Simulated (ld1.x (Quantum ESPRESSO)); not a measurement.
# An ultrasoft potential for fluorine, from input to tests

Do these settings give a usable potential? It is generated, then checked for transferability, scattering, ghosts and hardness.

The numbers are computed with ld1.x (Quantum ESPRESSO) 7.5 (PBEsol, scalar-relativistic, spin-unpolarised reference atom).

## 1. Starting point

The settings as typed:

| Item | Value |
| --- | --- |
| element | fluorine (F, Z = 9) |
| type | ultrasoft |
| frozen core | [He] |
| valence charge | 7 |
| reference configuration | 2s2 2p4.75 (charge +0.25) |
| partial waves | 2s (bound): rcut 0.75, rcutus 0.85 bohr; 2s channel at 2.75 Ry: rcut 0.75, rcutus 0.85 bohr; 2p (bound): rcut 1.15, rcutus 1.55 bohr; 2p channel at 3.95 Ry: rcut 1.15, rcutus 1.55 bohr; 3d channel at 0.25 Ry: rcut 1.20, rcutus 1.50 bohr |
| local potential | all-electron potential smoothed inside 1.05 bohr (lloc = -2) |
| core correction | Bessel-smoothed model core inside 0.70 bohr |
| augmentation charge | built from norm-conserving waves at rcut, not smoothed further |

## 2. Generating the potential

F.in

```
 &input
   title='F', zed=9., rel=1, dft='PBESOL', iswitch=3,
   config='[He] 2s2 2p4.75 3d-2',
   nld=3, rlderiv=1.70, eminld=-4.0, emaxld=5.0, deld=0.02
 /
 &inputp
   pseudotype=3, tm=.true., lloc=-2, rcloc=1.05,
   nlcc=.true., new_core_ps=.true., rcore=0.70,
   file_pseudopw='F.UPF', file_wfcaegen='ae.wfc', file_wfcncgen='nc.wfc', file_beta='beta', file_chi='chi', file_wfcusgen='us.wfc'
 /
5
2S  1  0   2.00   0.00  0.75  0.85  0.0
2S  1  0   0.00   2.75  0.75  0.85  0.0
2P  2  1   4.75   0.00  1.15  1.55  0.0
2P  2  1   0.00   3.95  1.15  1.55  0.0
3D  3  2  -2.00   0.25  1.20  1.50  0.0
 &test
   configts(1)='2s2 2p4.75'
 /
```

Run with:

```sh
$ ld1.x < F.in > F.out
```

The output, F.out (without the banner and most projector matrices):

```text
     Program LD1 v.7.5

     !!!!!!!!!!!!!!!!!!! WARNING !!!!!!!!!!!!!!!!!!!!!!!
     Message from routine ld1_readin:
     US requires at least two energies per channel 3D
     !!!!!!!!!!!!!!!!!!!!!!!!!!!!!!!!!!!!!!!!!!!!!!!!!!!
     --------------------------- All-electron run ----------------------------

     F
     scalar relativistic calculation

     atomic number is  9.00
     dft =PBESOL   lsd =0 sic =0 latt =0  beta=0.20 tr2=1.0E-14
     Exchange-correlation= PBESOL
                           (   1   4  10   8   0   0   0)
     mesh =1105 r(mesh) =  99.76081 a.u. xmin = -7.00 dx = 0.01250
     1 Ry =  13.60569312 eV, c = 137.03599908

     n l     nl                  e(Ry)          e(Ha)          e(eV)
     1 0     1S 1( 2.00)       -48.9354       -24.4677      -665.8005
     2 0     2S 1( 2.00)        -2.4806        -1.2403       -33.7506
     2 1     2P 1( 4.75)        -1.1009        -0.5505       -14.9790

     final scf error:  7.4E-15 reached in  21 iterations

     Etot =    -198.657486 Ry,     -99.328743 Ha,   -2702.872792 eV

     Ekin =     198.429689 Ry,      99.214844 Ha,    2699.773454 eV
     Encl =    -473.977513 Ry,    -236.988757 Ha,   -6448.792591 eV
     Eh   =      96.470602 Ry,      48.235301 Ha,    1312.549402 eV
     Exc  =     -19.580264 Ry,      -9.790132 Ha,    -266.403057 eV

     normalization and overlap integrals

     s(1S/1S) =  1.000000  <r> =   0.1767  <r2> =    0.0421  r(max) =   0.1139
     s(2S/2S) =  1.000000  <r> =   0.9958  <r2> =    1.2056  r(max) =   0.7617
     s(2P/2P) =  1.000000  <r> =   1.0694  <r2> =    1.5121  r(max) =   0.6979

     ------------------------ End of All-electron run ------------------------

     --------------------- Generating US pseudopotential ---------------------

      Generating local potential from pseudized AE potential:
      Matching radius rcloc =   1.0500
      Enforcing V''(0)=0 (lloc=-2)

      Local pseudo, rcloc= 1.054 Estimated cut-off energy=    27.96 Ry

      Computing core charge for nlcc:

       r > 0.71 : true rho core
      Core charge pseudized with two Bessel functions
      Integrated core pseudo-charge :   0.10

      Wfc   2S  rcut= 0.743  Using Troullier-Martins method
      Wfc-us  2S rcutus= 0.842  Estimated cut-off energy=    64.04 Ry

      Wfc   2S  rcut= 0.743  Using Troullier-Martins method
      Wfc-us  2S rcutus= 0.842  Estimated cut-off energy=    76.96 Ry

      Wfc   2P  rcut= 1.136  Using Troullier-Martins method
      Wfc-us  2P rcutus= 1.534  Estimated cut-off energy=    34.00 Ry

      Wfc   2P  rcut= 1.136  Using Troullier-Martins method
      Wfc-us  2P rcutus= 1.534  Estimated cut-off energy=    29.18 Ry

      Wfc   3D  rcut= 1.195  Using Troullier-Martins method
      Wfc-us  3D rcutus= 1.496  Estimated cut-off energy=    45.58 Ry

     ------------------- End of pseudopotential generation -------------------

     [... the all-electron block is printed once more ...]


     Computing logarithmic derivative in   1.70582
     Computing logarithmic derivative in   1.70582
     Computing the partial wave expansion
     R is outside the sphere for l=    0 j= 0.00
     R is outside the sphere for l=    0 j= 0.00
     R is outside the sphere for l=    1 j= 0.00
     R is outside the sphere for l=    1 j= 0.00
     R is outside the sphere for l=    2 j= 0.00

     ---------------------- Testing the pseudopotential ----------------------

     F
     scalar relativistic calculation

     atomic number is  9.00   valence charge is  7.00
     dft =PBESOL   lsd =0 sic =0 latt =0  beta=0.20 tr2=1.0E-14
     mesh =1105 r(mesh) =  99.76081 xmin = -7.00 dx = 0.01250

     n l     nl             e AE (Ry)        e PS (Ry)    De AE-PS (Ry)
     1 0     2S   1( 2.00)       -2.48062       -2.48064        0.00002
     2 1     2P   1( 4.75)       -1.10094       -1.10094        0.00000

     eps = 5.3E-15  iter =  8

     Etot =    -198.657486 Ry,     -99.328743 Ha,   -2702.872792 eV
     Etotps =   -47.802336 Ry,     -23.901168 Ha,    -650.383911 eV

     Ekin =      16.676878 Ry,       8.338439 Ha,     226.900483 eV
     Encl =     -98.750717 Ry,     -49.375359 Ha,   -1343.571952 eV
     Ehrt =      40.063636 Ry,      20.031818 Ha,     545.093532 eV
     Ecxc =      -8.799256 Ry,      -4.399628 Ha,    -119.719978 eV
     (Ecc =      -0.095835 Ry,      -0.047917 Ha,      -1.303899 eV)
     Epseu=       3.007124 Ry,       1.503562 Ha,      40.914003 eV

     ---------------------- End of pseudopotential test ----------------------
```

Wall time 1.1 s (1 thread of Neoverse-V1, shared host). This counts the later configuration tests of the new file too.

Partial waves on a coarse radial grid (AE all-electron, PS pseudo):

```tsv
r (bohr)	2p AE	2p PS	2s AE	2s PS
0.078	0.0943	0.0132	-0.4500	0.1854
0.155	0.2723	0.0510	-0.3387	0.3612
0.232	0.4550	0.1107	-0.0485	0.5232
0.310	0.6137	0.1892	0.2659	0.6680
0.388	0.7368	0.2800	0.5367	0.7895
0.465	0.8238	0.3757	0.7420	0.8848
0.542	0.8799	0.4708	0.8853	0.9554
0.620	0.9103	0.5606	0.9750	1.0025
0.698	0.9197	0.6387	1.0197	1.0269
0.775	0.9132	0.7002	1.0295	1.0302
0.852	0.8952	0.7441	1.0145	1.0145
0.930	0.8685	0.7698	0.9812	0.9812
1.008	0.8360	0.7773	0.9356	0.9356
1.085	0.8002	0.7691	0.8832	0.8832
1.162	0.7623	0.7484	0.8267	0.8267
1.240	0.7227	0.7181	0.7678	0.7678
1.318	0.6830	0.6821	0.7090	0.7090
1.395	0.6442	0.6442	0.6523	0.6523
1.472	0.6062	0.6062	0.5978	0.5978
1.550	0.5689	0.5689	0.5454	0.5454
1.628	0.5330	0.5330	0.4961	0.4961
1.705	0.4991	0.4991	0.4507	0.4507
1.782	0.4668	0.4668	0.4086	0.4086
1.860	0.4357	0.4357	0.3693	0.3693
1.938	0.4063	0.4063	0.3332	0.3332
2.015	0.3789	0.3789	0.3006	0.3006
```

## 3. Transferability test

F.test.in

```
 &input
   title='F', zed=9., rel=1, dft='PBESOL', iswitch=2,
   config='[He] 2s2 2p4.75 3d-2'
 /
 &test
   file_pseudo='F.UPF', nconf=8,
   configts(1)='2s2 2p4.75',
   configts(2)='2s2 2p5',
   configts(3)='2s2 2p4',
   configts(4)='2s2 2p3',
   configts(5)='2s2 2p4.5',
   configts(6)='2s2 2p1',
   configts(7)='2s1 2p5',
   configts(8)='2s2 2p5.3'
 /
```

Run with:

```sh
$ ld1.x < F.test.in > F.test.out
```

F.test.out, the pseudopotential blocks:

```text
     ---------------------- Testing the pseudopotential ----------------------

     F
     scalar relativistic calculation

     atomic number is  9.00   valence charge is  7.00
     dft =PBESOL   lsd =0 sic =0 latt =0  beta=0.20 tr2=1.0E-14
     mesh =1105 r(mesh) =  99.76081 xmin = -7.00 dx = 0.01250

     n l     nl             e AE (Ry)        e PS (Ry)    De AE-PS (Ry)
     1 0     2S   1( 2.00)       -2.48062       -2.48064        0.00002
     2 1     2P   1( 4.75)       -1.10094       -1.10094        0.00000

     eps = 9.5E-15  iter =  6

     Etot =    -198.657486 Ry,     -99.328743 Ha,   -2702.872792 eV
     Etotps =   -47.802336 Ry,     -23.901168 Ha,    -650.383916 eV

     Ekin =      16.676878 Ry,       8.338439 Ha,     226.900479 eV
     Encl =     -98.750717 Ry,     -49.375359 Ha,   -1343.571953 eV
     Ehrt =      40.063636 Ry,      20.031818 Ha,     545.093532 eV
     Ecxc =      -8.799256 Ry,      -4.399628 Ha,    -119.719978 eV
     (Ecc =      -0.095835 Ry,      -0.047917 Ha,      -1.303899 eV)
     Epseu=       3.007124 Ry,       1.503562 Ha,      40.914003 eV

     ---------------------- End of pseudopotential test ----------------------

     ---------------------- Testing the pseudopotential ----------------------

     F
     scalar relativistic calculation

     atomic number is  9.00   valence charge is  7.00
     dft =PBESOL   lsd =0 sic =0 latt =0  beta=0.20 tr2=1.0E-14
     mesh =1105 r(mesh) =  99.76081 xmin = -7.00 dx = 0.01250

     n l     nl             e AE (Ry)        e PS (Ry)    De AE-PS (Ry)
     1 0     2S   1( 2.00)       -2.18441       -2.17031       -0.01410  !
     2 1     2P   1( 5.00)       -0.81228       -0.79827       -0.01402  !

     eps = 9.6E-15  iter = 14

     Etot =    -198.896219 Ry,     -99.448109 Ha,   -2706.120914 eV
     Etotps =   -48.039299 Ry,     -24.019650 Ha,    -653.607962 eV
     dEtot_ae =      -0.238733 Ry
     dEtot_ps =      -0.236963 Ry,   Delta E=      -0.001770 Ry

     Ekin =      16.841196 Ry,       8.420598 Ha,     229.136144 eV
     Encl =    -101.226571 Ry,     -50.613286 Ha,   -1377.257662 eV
     Ehrt =      42.235971 Ry,      21.117986 Ha,     574.649661 eV
     Ecxc =      -9.049221 Ry,      -4.524610 Ha,    -123.120923 eV
     (Ecc =      -0.095835 Ry,      -0.047917 Ha,      -1.303899 eV)
     Epseu=       3.159326 Ry,       1.579663 Ha,      42.984819 eV

     ---------------------- End of pseudopotential test ----------------------

     ---------------------- Testing the pseudopotential ----------------------

     F
     scalar relativistic calculation

     atomic number is  9.00   valence charge is  7.00
     dft =PBESOL   lsd =0 sic =0 latt =0  beta=0.20 tr2=1.0E-14
     mesh =1105 r(mesh) =  99.76081 xmin = -7.00 dx = 0.01250

     n l     nl             e AE (Ry)        e PS (Ry)    De AE-PS (Ry)
     1 0     2S   1( 2.00)       -3.46782       -3.52428        0.05646  !
     2 1     2P   1( 4.00)       -2.07413       -2.12505        0.05092  !

     eps = 5.0E-15  iter = 26

     Etot =    -197.476466 Ry,     -98.738233 Ha,   -2686.804198 eV
     Etotps =   -46.602196 Ry,     -23.301098 Ha,    -634.055172 eV
     dEtot_ae =       1.181020 Ry
     dEtot_ps =       1.200141 Ry,   Delta E=      -0.019121 Ry

     Ekin =      15.944759 Ry,       7.972380 Ha,     216.939503 eV
     Encl =     -90.319222 Ry,     -45.159611 Ha,   -1228.855622 eV
     Ehrt =      33.240130 Ry,      16.620065 Ha,     452.255014 eV
     Ecxc =      -7.930310 Ry,      -3.965155 Ha,    -107.897366 eV
     (Ecc =      -0.095835 Ry,      -0.047917 Ha,      -1.303899 eV)
     Epseu=       2.462447 Ry,       1.231224 Ha,      33.503298 eV

     ---------------------- End of pseudopotential test ----------------------

     ---------------------- Testing the pseudopotential ----------------------

     F
     scalar relativistic calculation

     atomic number is  9.00   valence charge is  7.00
     dft =PBESOL   lsd =0 sic =0 latt =0  beta=0.20 tr2=1.0E-14
     mesh =1105 r(mesh) =  99.76081 xmin = -7.00 dx = 0.01250

     n l     nl             e AE (Ry)        e PS (Ry)    De AE-PS (Ry)
     1 0     2S   1( 2.00)       -4.97983       -5.10590        0.12607  !
     2 1     2P   1( 3.00)       -3.59242       -3.68154        0.08912  !

     eps = 7.9E-15  iter = 30

     Etot =    -194.663071 Ry,     -97.331535 Ha,   -2648.526005 eV
     Etotps =   -43.713069 Ry,     -21.856535 Ha,    -594.746603 eV
     dEtot_ae =       3.994415 Ry
     dEtot_ps =       4.089267 Ry,   Delta E=      -0.094852 Ry

     Ekin =      14.471795 Ry,       7.235897 Ha,     196.898798 eV
     Encl =     -77.446793 Ry,     -38.723396 Ha,   -1053.717298 eV
     Ehrt =      24.237516 Ry,      12.118758 Ha,     329.768201 eV
     Ecxc =      -6.594956 Ry,      -3.297478 Ha,     -89.728946 eV
     (Ecc =      -0.095835 Ry,      -0.047917 Ha,      -1.303899 eV)
     Epseu=       1.619369 Ry,       0.809685 Ha,      22.032642 eV

     ---------------------- End of pseudopotential test ----------------------

     ---------------------- Testing the pseudopotential ----------------------

     F
     scalar relativistic calculation

     atomic number is  9.00   valence charge is  7.00
     dft =PBESOL   lsd =0 sic =0 latt =0  beta=0.20 tr2=1.0E-14
     mesh =1105 r(mesh) =  99.76081 xmin = -7.00 dx = 0.01250

     n l     nl             e AE (Ry)        e PS (Ry)    De AE-PS (Ry)
     1 0     2S   1( 2.00)       -2.79410       -2.81134        0.01724  !
     2 1     2P   1( 4.50)       -1.40819       -1.42466        0.01648  !

     eps = 7.9E-15  iter = 29

     Etot =    -198.344238 Ry,     -99.172119 Ha,   -2698.610838 eV
     Etotps =   -47.487011 Ry,     -23.743506 Ha,    -646.093702 eV
     dEtot_ae =       0.313248 Ry
     dEtot_ps =       0.315325 Ry,   Delta E=      -0.002077 Ry

     Ekin =      16.471950 Ry,       8.235975 Ha,     224.112291 eV
     Encl =     -96.092024 Ry,     -48.046012 Ha,   -1307.398596 eV
     Ehrt =      37.822205 Ry,      18.911103 Ha,     514.597318 eV
     Ecxc =      -8.527359 Ry,      -4.263680 Ha,    -116.020631 eV
     (Ecc =      -0.095835 Ry,      -0.047917 Ha,      -1.303899 eV)
     Epseu=       2.838217 Ry,       1.419109 Ha,      38.615916 eV

     ---------------------- End of pseudopotential test ----------------------

     ---------------------- Testing the pseudopotential ----------------------

     F
     scalar relativistic calculation

     atomic number is  9.00   valence charge is  7.00
     dft =PBESOL   lsd =0 sic =0 latt =0  beta=0.20 tr2=1.0E-14
     mesh =1105 r(mesh) =  99.76081 xmin = -7.00 dx = 0.01250

     n l     nl             e AE (Ry)        e PS (Ry)    De AE-PS (Ry)
     1 0     2S   1( 2.00)       -8.55411       -8.64082        0.08671  !
     2 1     2P   1( 1.00)       -7.27887       -7.13455       -0.14432  !

     eps = 6.4E-15  iter = 21

     Etot =    -183.926283 Ry,     -91.963141 Ha,   -2502.444558 eV
     Etotps =   -32.946982 Ry,     -16.473491 Ha,    -448.266530 eV
     dEtot_ae =      14.731203 Ry
     dEtot_ps =      14.855354 Ry,   Delta E=      -0.124150 Ry

     Ekin =      10.254657 Ry,       5.127328 Ha,     139.521713 eV
     Encl =     -48.698447 Ry,     -24.349224 Ha,    -662.576126 eV
     Ehrt =       9.454194 Ry,       4.727097 Ha,     128.630868 eV
     Ecxc =      -3.752530 Ry,      -1.876265 Ha,     -51.055771 eV
     (Ecc =      -0.095835 Ry,      -0.047917 Ha,      -1.303899 eV)
     Epseu=      -0.204856 Ry,      -0.102428 Ha,      -2.787213 eV

     ---------------------- End of pseudopotential test ----------------------

     ---------------------- Testing the pseudopotential ----------------------

     F
     scalar relativistic calculation

     atomic number is  9.00   valence charge is  7.00
     dft =PBESOL   lsd =0 sic =0 latt =0  beta=0.20 tr2=1.0E-14
     mesh =1105 r(mesh) =  99.76081 xmin = -7.00 dx = 0.01250

     n l     nl             e AE (Ry)        e PS (Ry)    De AE-PS (Ry)
     1 0     2S   1( 1.00)       -3.48092       -3.54669        0.06577  !
     2 1     2P   1( 5.00)       -2.08348       -2.14816        0.06468  !

     eps = 8.7E-15  iter = 15

     Etot =    -196.080875 Ry,     -98.040438 Ha,   -2667.816217 eV
     Etotps =   -45.203304 Ry,     -22.601652 Ha,    -615.022278 eV
     dEtot_ae =       2.576611 Ry
     dEtot_ps =       2.599032 Ry,   Delta E=      -0.022422 Ry

     Ekin =      16.088154 Ry,       8.044077 Ha,     218.890488 eV
     Encl =     -90.117576 Ry,     -45.058788 Ha,   -1226.112087 eV
     Ehrt =      33.093700 Ry,      16.546850 Ha,     450.262733 eV
     Ecxc =      -7.900301 Ry,      -3.950150 Ha,    -107.489065 eV
     (Ecc =      -0.095835 Ry,      -0.047917 Ha,      -1.303899 eV)
     Epseu=       3.632719 Ry,       1.816359 Ha,      49.425654 eV

     ---------------------- End of pseudopotential test ----------------------

     ---------------------- Testing the pseudopotential ----------------------

     F
     scalar relativistic calculation

     atomic number is  9.00   valence charge is  7.00
     dft =PBESOL   lsd =0 sic =0 latt =0  beta=0.20 tr2=1.0E-14
     mesh =1105 r(mesh) =  99.76081 xmin = -7.00 dx = 0.01250

     n l     nl             e AE (Ry)        e PS (Ry)    De AE-PS (Ry)
     1 0     2S   1( 2.00)       -1.85443       -1.82913       -0.02530  !
     2 1     2P   1( 5.30)       -0.49277       -0.46720       -0.02557  !

     eps = 5.8E-15  iter = 22

     Etot =    -199.091187 Ry,     -99.545594 Ha,   -2708.773594 eV
     Etotps =   -48.228211 Ry,     -24.114106 Ha,    -656.178239 eV
     dEtot_ae =      -0.433701 Ry
     dEtot_ps =      -0.425875 Ry,   Delta E=      -0.007826 Ry

     Ekin =      16.984340 Ry,       8.492170 Ha,     231.083717 eV
     Encl =    -103.916457 Ry,     -51.958228 Ha,   -1413.855420 eV
     Ehrt =      44.704136 Ry,      22.352068 Ha,     608.230760 eV
     Ecxc =      -9.315133 Ry,      -4.657567 Ha,    -126.738845 eV
     (Ecc =      -0.095835 Ry,      -0.047917 Ha,      -1.303899 eV)
     Epseu=       3.314903 Ry,       1.657451 Ha,      45.101549 eV

     ---------------------- End of pseudopotential test ----------------------
```

Excitation and ionisation energies from 2s2 2p4.75, with the error of the potential.

| valence configuration | charge | ΔE all-electron (eV) | error AE − PS (meV) |
| --- | --- | --- | --- |
| 2s2 2p5 | 0 | -3.248 | -24 |
| 2s2 2p4 | +1 | 16.069 | -260 |
| 2s2 2p3 | +2 | 54.347 | -1291 |
| 2s2 2p4.5 | +0.5 | 4.262 | -28 |
| 2s2 2p1 | +4 | 200.428 | -1689 |
| 2s1 2p5 | +1 | 35.057 | -305 |
| 2s2 2p5.3 | -0.3 | -5.901 | -106 |

## 4. Scattering by logarithmic derivatives

Taken from the files of the generation run. The phase is arctan(r·u′/u) with u = r·R, unwrapped, with energies in Ry. A pole is an energy at which the radial function vanishes at the test radius. The pseudo phase is shifted by a multiple of π to meet the all-electron one at the reference energy. Levels narrower than the energy grid can be missing from the poles. The last column is the largest difference on the grid between −1 and +1 Ry.

| channel | radius (bohr) | reference (Ry) | poles AE | poles PS | window around the reference with phases within 0.05 rad (Ry) | largest difference near zero (rad) |
| --- | --- | --- | --- | --- | --- | --- |
| s | 1.71 | -2.48 | -1.76 | -1.76 | the whole range | 0.000 |
| p | 1.71 | -1.10 | -0.34 | -0.10 | -1.3 to -0.4 | 0.114 |
| d | 1.71 | 0.25 | none | none | the whole range | 0.000 |

Phases (rad) along the scan:

```tsv
E (Ry)	p AE	p PS	d AE	d PS
-4.00	1.238	1.290	1.318	1.318
-3.52	1.203	1.262	1.306	1.306
-3.04	1.152	1.221	1.293	1.293
-2.56	1.068	1.150	1.278	1.278
-2.08	0.893	0.998	1.260	1.260
-1.60	0.350	0.476	1.239	1.239
-1.12	-0.936	-0.936	1.214	1.214
-0.64	-1.445	-1.413	1.182	1.182
-0.16	-1.621	-1.560	1.142	1.142
0.32	-1.719	-1.632	1.089	1.089
0.80	-1.792	-1.677	1.017	1.017
1.28	-1.859	-1.712	0.912	0.913
1.76	-1.931	-1.742	0.751	0.752
2.24	-2.021	-1.770	0.489	0.490
2.72	-2.144	-1.799	0.072	0.077
3.20	-2.331	-1.832	-0.432	-0.424
3.68	-2.637	-1.872	-0.832	-0.824
4.16	-3.108	-1.926	-1.083	-1.075
4.64	-3.623	-2.006	-1.238	-1.231
```

## 5. Plane-wave convergence, by spherical Bessel functions

This step uses the generator's waves and projectors in a separate script. Basis: spherical Bessel functions vanishing at 20 bohr, q² up to the cutoff; potential fixed at the reference.

Even at 400 Ry an occupied level stays 481 mRy from its reference, so no cutoffs are read; the levels have long settled, so the basis size isn't the cause: the level found isn't the valence state, or the test fails for this file. The ghost test is not conclusive.

## 6. Outcome

| quantity | value |
| --- | --- |
| cutoffs | not determined |
| bound ghosts | not determined |
| largest test error (AE − PS) | -1689 meV, for 2s2 2p1 |
| largest phase difference near zero energy, channels read | 0.114 rad |
| lowest eigenvalue of the overlap (Bessel basis) | 0.318 (s) |

In words: By total energies transferability is poor: the largest error is 1689 meV on 200.4 eV, for 2s2 2p1. That test lies far up in energy; among those under 40 eV, nearer to bonding, the largest error is 305 meV. Even at 400 Ry an occupied level stays 481 mRy from its reference, so no cutoffs are read; the levels have long settled, so the basis size isn't the cause: the level found isn't the valence state, or the test fails for this file. Ghosts could not be judged. Near zero energy the largest phase difference among the channels read is 0.11 rad, in the p channel. These are tests on the free atom; a crystal test is still owed.
